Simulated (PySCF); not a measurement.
# C6H4FI (2-iodo-1-fluorobenzene): the cost of one run

Computed with PySCF 2.14.0 and routines of our own; the level stands in each step. Atoms count from 0.

## 1. The system as given

12 atoms, charge 0, multiplicity 1; geometry from: GFN2-xTB.

## 2. Optimising the geometry at PBE0-D3(BJ)/def2-SVP

Job settings and geometry (Å):

```
{"job": {"xc": "PBE0", "basis": "def2-SVP", "d3": "d3bj", "grid": 1, "maxiter": 30, "shake": 0.01, "kind": "geom"}, "charge": 0, "multiplicity": 1}
F      1.215970    -2.389200     0.053960
C      0.554130    -1.185590     0.021430
C     -0.843440    -1.165110     0.002680
C     -1.449670     0.055500    -0.019600
C     -0.762500     1.227660    -0.042000
C      0.620490     1.213130    -0.021030
C      1.300760    -0.006420     0.009630
I      3.414300    -0.068380     0.026500
H     -1.359840    -2.093980     0.042930
H     -2.564070     0.073310    -0.015460
H     -1.279910     2.181210    -0.044490
H      1.193460     2.129590    -0.023580
```

Run with:

```sh
$ OMP_NUM_THREADS=1 python heavy_run.py task.json out
```

This one command runs all jobs of the session in turn.

**Question.** How long does this first job take on 1 thread of Arm Neoverse V1, shared host, and how much memory does it need?

About 1.8 min, with a peak of 0.57 GiB.
